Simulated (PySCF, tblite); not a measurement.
# C5H9FGaN: geometry, infrared bands and NMR shifts

Wanted: the infrared bands and NMR shifts of C5H9FGaN (`C=CC[N](C=C)[GaH][F]`), by calculation.

The runs use tblite 0.8.0 and PySCF 2.14.0, with density-fitted response routines of our own; the level of theory stands in each step. All values are computed, except where a source is named. Atoms count from 0, in the outputs and in this text.

**1. The starting structure**

17 atoms, charge 0, multiplicity 1; geometry from: force field or distance geometry start.

Bonds of the start (Å): C0–C1 1.35, C1–C2 1.48, C2–N3 1.46, N3–C4 1.41, C4–C5 1.33, N3–Ga6 2.13, Ga6–F7 1.96, C0–H8 1.09, C0–H9 1.10, C1–H10 1.08, C2–H11 1.11, C2–H12 1.09, C4–H13 1.11, C5–H14 1.08, C5–H15 1.08, Ga6–H16 1.50.

**2. Relaxing the molecule with GFN2-xTB**

The job: settings as JSON, then the geometry in Å.

```
{"job": {"kind": "relax", "xc": "GFN2-xTB", "basis": "xTB"}, "charge": 0, "multiplicity": 1}
C      2.396700    -1.168000     0.703700
C      1.214900    -1.351000     0.077300
C      0.828900    -0.305300    -0.901500
N     -0.437600     0.219800    -0.399700
C     -1.180000     1.241900    -1.025200
C     -1.608500     2.328000    -0.397300
Ga    -1.220100    -0.603300     1.404400
F     -1.485300    -2.544200     1.525300
H      2.790700    -1.860900     1.444100
H      2.973000    -0.266100     0.459700
H      0.583500    -2.201000     0.266900
H      1.602300     0.487100    -0.894100
H      0.753900    -0.681900    -1.923300
H     -1.376100     1.082700    -2.103600
H     -2.158800     3.056700    -0.967000
H     -1.367000     2.406700     0.656100
H     -2.317600     0.170900     2.064400
```

Command:

```
$ OMP_NUM_THREADS=1 python probes_run.py task.json out
```

The driver reads the jobs from task.json and runs them one after another.

Log:

```text
step      E/eV     max force
  0    -656.31285    2.306
  1    -656.50971    1.677
  2    -656.71220    0.999
  3    -656.82316    0.870
  4    -656.90137    1.064
  5    -656.96807    1.015
  6    -657.03176    0.759
  7    -657.05691    0.342
  8    -657.06831    0.339
  9    -657.07537    0.295
 10    -657.08480    0.211
 11    -657.09495    0.269
 12    -657.10468    0.248
 13    -657.11346    0.204
 14    -657.12112    0.188
 15    -657.12768    0.177
 16    -657.13235    0.156
 17    -657.13542    0.154
 18    -657.13861    0.147
 19    -657.14302    0.234
 20    -657.14895    0.258
 21    -657.15573    0.246
 22    -657.16218    0.246
 23    -657.16756    0.164
 24    -657.17202    0.184
 25    -657.17614    0.156
 26    -657.17999    0.188
 27    -657.18397    0.177
 28    -657.18811    0.161
 29    -657.19212    0.153
 30    -657.19605    0.155
 31    -657.20002    0.166
 32    -657.20408    0.170
 33    -657.20803    0.146
 34    -657.21116    0.107
 35    -657.21317    0.104
 36    -657.21431    0.084
 37    -657.21508    0.088
 38    -657.21608    0.096
 39    -657.21737    0.078
 40    -657.21920    0.084
 41    -657.22049    0.079
 42    -657.22274    0.127
 43    -657.22522    0.162
 44    -657.22796    0.138
 45    -657.23010    0.108
 46    -657.23169    0.109
 47    -657.23288    0.085
 48    -657.23375    0.088
 49    -657.23429    0.099
 50    -657.23497    0.081
 51    -657.23575    0.066
 52    -657.23689    0.078
 53    -657.23786    0.079
 54    -657.23864    0.072
 55    -657.23912    0.045
 56    -657.23949    0.039
 57    -657.23976    0.036
 58    -657.23998    0.041
 59    -657.24025    0.040
 60    -657.24069    0.053
 61    -657.24134    0.071
 62    -657.24211    0.074
 63    -657.24283    0.057
 64    -657.24344    0.060
 65    -657.24413    0.068
 66    -657.24495    0.064
 67    -657.24583    0.070
 68    -657.24671    0.071
 69    -657.24765    0.066
 70    -657.24865    0.067
 71    -657.24974    0.081
 72    -657.25111    0.096
 73    -657.25345    0.134
 74    -657.25776    0.222
 75    -657.26441    0.266
 76    -657.27198    0.385
 77    -657.28552    0.326
 78    -657.29270    0.275
 79    -657.30294    0.217
 80    -657.31039    0.194
 81    -657.32160    0.239
 82    -657.32723    0.198
 83    -657.33561    0.228
 84    -657.34286    0.287
 85    -657.35324    0.236
 86    -657.36325    0.234
 87    -657.36650    0.311
 88    -657.37561    0.217
 89    -657.38058    0.174
 90    -657.38587    0.207
 91    -657.39033    0.145
 92    -657.39353    0.125
 93    -657.39576    0.139
 94    -657.39787    0.124
 95    -657.40063    0.092
 96    -657.40180    0.108
 97    -657.40330    0.093
 98    -657.40516    0.103
 99    -657.40770    0.118
100    -657.41089    0.096
101    -657.41365    0.100
102    -657.41546    0.090
103    -657.41683    0.094
104    -657.41821    0.122
105    -657.41966    0.145
106    -657.42128    0.132
107    -657.42271    0.089
108    -657.42359    0.053
109    -657.42401    0.045
110    -657.42429    0.070
111    -657.42465    0.077
112    -657.42538    0.084
113    -657.42607    0.057
114    -657.42651    0.036
115    -657.42673    0.037
116    -657.42693    0.039
117    -657.42722    0.040
118    -657.42766    0.044
119    -657.42815    0.040
120    -657.42854    0.039
121    -657.42888    0.034
122    -657.42926    0.037
123    -657.42965    0.040
124    -657.42990    0.032
125    -657.43001    0.022
126    -657.43008    0.021
127    -657.43016    0.022
128    -657.43031    0.028
129    -657.43050    0.034
130    -657.43068    0.028
131    -657.43083    0.026
132    -657.43096    0.026
133    -657.43110    0.024
134    -657.43125    0.032
135    -657.43145    0.038
136    -657.43169    0.035
137    -657.43193    0.034
138    -657.43215    0.036
139    -657.43229    0.025
140    -657.43238    0.015
141    -657.43243    0.014
142    -657.43247    0.013
143    -657.43250    0.013
144    -657.43254    0.009
```

Step by step: (not every step is listed)

```
step  energy from step 0 (eV)  largest force (eV/Å)
   0                   0.0000                2.3061
   1                  -0.1969                1.6767
   2                  -0.3994                0.9991
   3                  -0.5103                0.8697
   4                  -0.5885                1.0640
   5                  -0.6552                1.0154
   6                  -0.7189                0.7592
   7                  -0.7441                0.3420
   8                  -0.7555                0.3391
  21                  -0.8429                0.2456
  34                  -0.8983                0.1067
  47                  -0.9200                0.0855
  60                  -0.9278                0.0526
  73                  -0.9406                0.1345
  86                  -1.0504                0.2340
  99                  -1.0948                0.1180
 112                  -1.1125                0.0843
 125                  -1.1172                0.0215
 138                  -1.1193                0.0362
 139                  -1.1194                0.0251
 140                  -1.1195                0.0148
 141                  -1.1196                0.0139
 142                  -1.1196                0.0127
 143                  -1.1196                0.0132
 144                  -1.1197                0.0094
```

Close pairs (by a distance rule), those that changed most:

```
   bond  before (Å)  after (Å)  change (Å)
 N3–Ga6       2.132      1.880      -0.252
 Ga6–F7       1.963      1.744      -0.218
  N3–C4       1.410      1.374      -0.036
Ga6–H16       1.496      1.526      +0.029
 C4–H13       1.108      1.085      -0.022
  C0–C1       1.350      1.333      -0.017
  C1–C2       1.483      1.498      +0.015
  C0–H9       1.098      1.084      -0.014
```

The next job starts from the end point, and lists it.

**3. Vibrational analysis with GFN2-xTB**

The job: settings as JSON, then the geometry in Å.

```
{"job": {"kind": "ir", "xc": "GFN2-xTB", "basis": "xTB"}, "charge": 0, "multiplicity": 1}
C      1.891354    -1.286298     0.957014
C      1.228173    -1.452342    -0.187242
C      0.858909    -0.288182    -1.055363
N     -0.280101     0.338784    -0.385115
C     -0.974915     1.332154    -1.031269
C     -2.047253     1.920981    -0.508682
Ga    -0.658317    -0.224355     1.368411
F     -1.481215    -1.750085     1.562998
H      2.117108    -2.115018     1.611074
H      2.341069    -0.333007     1.209182
H      0.837350    -2.421964    -0.469493
H      1.699009     0.418303    -1.139554
H      0.580906    -0.622141    -2.061278
H     -0.592883     1.620383    -2.005531
H     -2.581388     2.704297    -1.010790
H     -2.410072     1.602792     0.469297
H     -0.534734     0.567728     2.666428
```

Log:

```text
mode    cm-1     km/mol
  1      40.9      0.51
  2      61.5      6.48
  3      84.7      4.79
  4      99.7      4.97
  5     109.9      8.55
  6     129.9     12.37
  7     164.6      3.63
  8     192.3     31.10
  9     286.6      3.02
 10     348.0     73.83
 11     416.3      8.08
 12     462.3     56.15
 13     478.8     52.54
 14     511.0     89.52
 15     518.2     21.08
 16     624.4      2.10
 17     682.8      3.14
 18     743.1     28.46
 19     882.9     19.37
 20     914.9      7.35
 21     939.4     21.51
 22     948.4     11.62
 23     980.6     39.81
 24     986.3      3.32
 25    1098.3     15.26
 26    1102.8     12.55
 27    1182.2     18.66
 28    1224.4     86.47
 29    1252.1     20.51
 30    1270.2     29.31
 31    1306.0     13.09
 32    1381.0     12.60
 33    1384.8     41.40
 34    1484.0      3.08
 35    1646.7     12.66
 36    1670.9    200.60
 37    1773.0    323.67
 38    2844.3     61.41
 39    2919.3     32.34
 40    2931.1    105.28
 41    3012.7     62.22
 42    3027.0     17.07
 43    3043.7     10.02
 44    3089.1     15.62
 45    3154.3     24.88
```

The strongest bands and the atoms that carry them (share of the mass-weighted mode):

```
cm⁻¹  km/mol                                 atoms
 348    73.8                              H16 87 %
 511    89.5                              H16 90 %
1224    86.5  N3 34 %, H13 26 %, H11 15 %, C4 12 %
1671   200.6                      C4 52 %, C5 36 %
1773   323.7                              H16 98 %
2844    61.4                              H11 91 %
2931   105.3                              H15 91 %
3013    62.2                              H13 92 %
```

**4. Shielding tensors: PBE0/pcSseg-1**

The job, as its differences from that of step 3:

```diff
@@ -1,2 +1,2 @@
-{"job": {"kind": "ir", "xc": "GFN2-xTB", "basis": "xTB"}, "charge": 0, "multiplicity": 1}
+{"job": {"kind": "nmr", "xc": "PBE0", "basis": "pcSseg-1"}, "charge": 0, "multiplicity": 1}
 C      1.891354    -1.286298     0.957014
```

Level: GIAO PBE0/pcSseg-1 NMR shielding, non-relativistic, gas phase.

Log:

```text
coarse grid: 65984 points
cycle   1  E = -2274.3345690385  dE =  3.606e-01  |g| = 1.190e+00  |ddm| = 3.863e+00
cycle   2  E = -2274.0632353274  dE =  2.713e-01  |g| = 1.795e+00  |ddm| = 1.739e+00
cycle   3  E = -2274.4898646247  dE = -4.266e-01  |g| = 2.769e-01  |ddm| = 1.202e+00
cycle   4  E = -2274.5012053305  dE = -1.134e-02  |g| = 7.658e-02  |ddm| = 2.011e-01
cycle   5  E = -2274.5018707538  dE = -6.654e-04  |g| = 2.117e-02  |ddm| = 5.049e-02
cycle   6  E = -2274.5019530175  dE = -8.226e-05  |g| = 7.519e-03  |ddm| = 1.982e-02
cycle   7  E = -2274.5019645486  dE = -1.153e-05  |g| = 2.353e-03  |ddm| = 7.556e-03
cycle   8  E = -2274.5019659072  dE = -1.359e-06  |g| = 4.884e-04  |ddm| = 2.249e-03
final grid: 140280 points
cycle   9  E = -2274.5020248573  dE = -4.733e-08  |g| = 8.311e-04  |ddm| = 2.559e-03
cycle  10  E = -2274.5020244827  dE =  3.746e-07  |g| = 1.476e-03  |ddm| = 1.830e-03
cycle  11  E = -2274.5020250193  dE = -5.366e-07  |g| = 1.520e-04  |ddm| = 1.224e-03
cycle  12  E = -2274.5020250240  dE = -4.638e-09  |g| = 1.732e-05  |ddm| = 1.241e-04
cycle  13  E = -2274.5020250240  dE = -5.912e-11  |g| = 8.760e-06  |ddm| = 1.866e-05
converged SCF energy = -2274.5020250240

GIAO shielding tensors (ppm)
atom      isotropic    diamagn.    paramagn.     s11        s22        s33       span
  0 C       60.805     256.908    -196.104    -49.402     69.002    162.815    212.217
  1 C       23.334     261.479    -238.145   -110.352     14.001    166.353    276.705
  2 C      133.205     244.896    -111.691    115.526    129.079    155.009     39.483
  3 N      145.682     335.109    -189.427     80.534    111.320    245.192    164.658
  4 C       35.236     249.764    -214.528    -71.957     52.826    124.840    196.798
  5 C      104.129     258.088    -153.958     12.601    129.880    169.908    157.307
  6 Ga    1482.674    2641.977   -1159.303   1281.621   1468.053   1698.348    416.727
  7 F      311.585     478.431    -166.846    203.128    345.066    386.561    183.432
  8 H       25.944      29.339      -3.395     22.971     25.375     29.487      6.516
  9 H       25.842      31.760      -5.918     21.267     25.355     30.904      9.637
 10 H       24.081      32.179      -8.098     20.408     25.313     26.522      6.114
 11 H       27.868      30.961      -3.093     24.750     25.140     33.714      8.964
 12 H       27.983      30.572      -2.588     25.188     25.485     33.276      8.088
 13 H       25.261      30.328      -5.067     23.220     24.588     27.974      4.754
 14 H       27.846      29.144      -1.298     25.091     26.011     32.437      7.345
 15 H       27.654      33.040      -5.386     24.461     25.766     32.736      8.276
 16 H       26.493      29.482      -2.989     20.083     20.806     38.591     18.508
```

It took 82 s on 1 thread of Arm Neoverse N1, shared host; peak memory 0.9 GiB.

The references, computed at this level on geometries of the same kind, shield at (ppm): 1H TMS 31.72, 13C TMS 186.9, 19F CFCl3 170.9, 15N NH3 267.7. Their shielding less the atom's gives the shift. The references are single molecules in the gas phase, so shifts against H2O, NH3, PH3, H3PO4 or CFCl3 are not on the usual liquid scales and can be off by tens of ppm. Atoms listed in one row are averaged.

```
   atoms                                                  environment  σ (ppm)  δ (ppm)
      C1                                                    alkene CH     23.3    163.6
      C4                               alkene carbon bearing nitrogen     35.2    151.7
      C0                                         terminal =CH2 carbon     60.8    126.1
      C5                β carbon of an enol-ether or enamine type C=C    104.1     82.8
      C2                                  allylic sp3 CH2 bonded to N    133.2     53.7
     H10                                     hydrogen on an alkene CH    24.08     7.64
     H13                hydrogen on an alkene carbon bearing nitrogen    25.26     6.46
      H9                           hydrogen on a terminal =CH2 carbon    25.84     5.88
      H8                           hydrogen on a terminal =CH2 carbon    25.94     5.77
     H16                              hydrogen on a Ga bonded to F, N    26.49     5.22
     H15  hydrogen on a β carbon of an enol-ether or enamine type C=C    27.65     4.06
     H14  hydrogen on a β carbon of an enol-ether or enamine type C=C    27.85     3.87
H11, H12                   hydrogen on an allylic sp3 CH2 bonded to N    27.93     3.79
      N3                                             enamine nitrogen    145.7    122.0
     Ga6                                         Ga bonded to F, N, H     1483        –
      F7                                        fluorine bonded to Ga    311.6   -140.6
```

The run also stored atomic charges by several schemes (e):

```
atoms  Mulliken    IAO  Hirshfeld  ESP fit
   C0     -0.18  -0.31      -0.08    -0.49
   C1     -0.29  -0.10      -0.01     0.03
   C2      0.14  -0.15      -0.02    -0.14
   N3     -0.90  -0.44      -0.19    -0.34
   C4      0.12  -0.02      -0.01     0.11
   C5     -0.30  -0.43      -0.17    -0.82
  Ga6      1.01   0.93       0.51     0.82
   F7     -0.50  -0.54      -0.32    -0.43
```

Mayer bond orders: C0–C1 1.85, C1–C2 1.02, C2–N3 0.94, N3–C4 1.07, C4–C5 1.86, N3–Ga6 0.63, Ga6–F7 0.84.

**5. What came out**

| quantity | value |
| --- | --- |
| strongest single infrared mode (GFN2-xTB) | 1773 cm⁻¹, 324 km/mol |
| zero-point energy (GFN2-xTB) | 76.3 kcal/mol |
| 13C shifts against TMS (PBE0/pcSseg-1) | 163.6, 151.7, 126.1, 82.8, 53.7 ppm |
| 1H shifts against TMS (PBE0/pcSseg-1, means over atoms taken as alike) | 7.64, 6.46, 5.88, 5.77, 5.22, 4.06, 3.87, 3.79 ppm |
| 15N shifts against NH3 (PBE0/pcSseg-1) | 122.0 ppm |
| 19F shifts against CFCl3 (PBE0/pcSseg-1) | -140.6 ppm |
| shieldings of Ga (PBE0/pcSseg-1) | Ga6 1482.7 ppm |

In words: The optimisation took 144 steps and gained 1.120 eV; among the close pairs (by a distance rule), N3–Ga6 changed most, from 2.132 to 1.880 Å. All 45 modes are real, so the xTB geometry is a minimum. The strongest single mode, at 1773 cm⁻¹, moves mainly H16. Unscaled tight-binding wavenumbers are off by several per cent, some by more. Its intensities can rank the bands wrongly. At PBE0/pcSseg-1: Shielding is most anisotropic at Ga6 (span 417 ppm, paramagnetic term -1159 ppm). Spin-orbit coupling is left out, which matters for shieldings and couplings at and beside the heavy atoms.
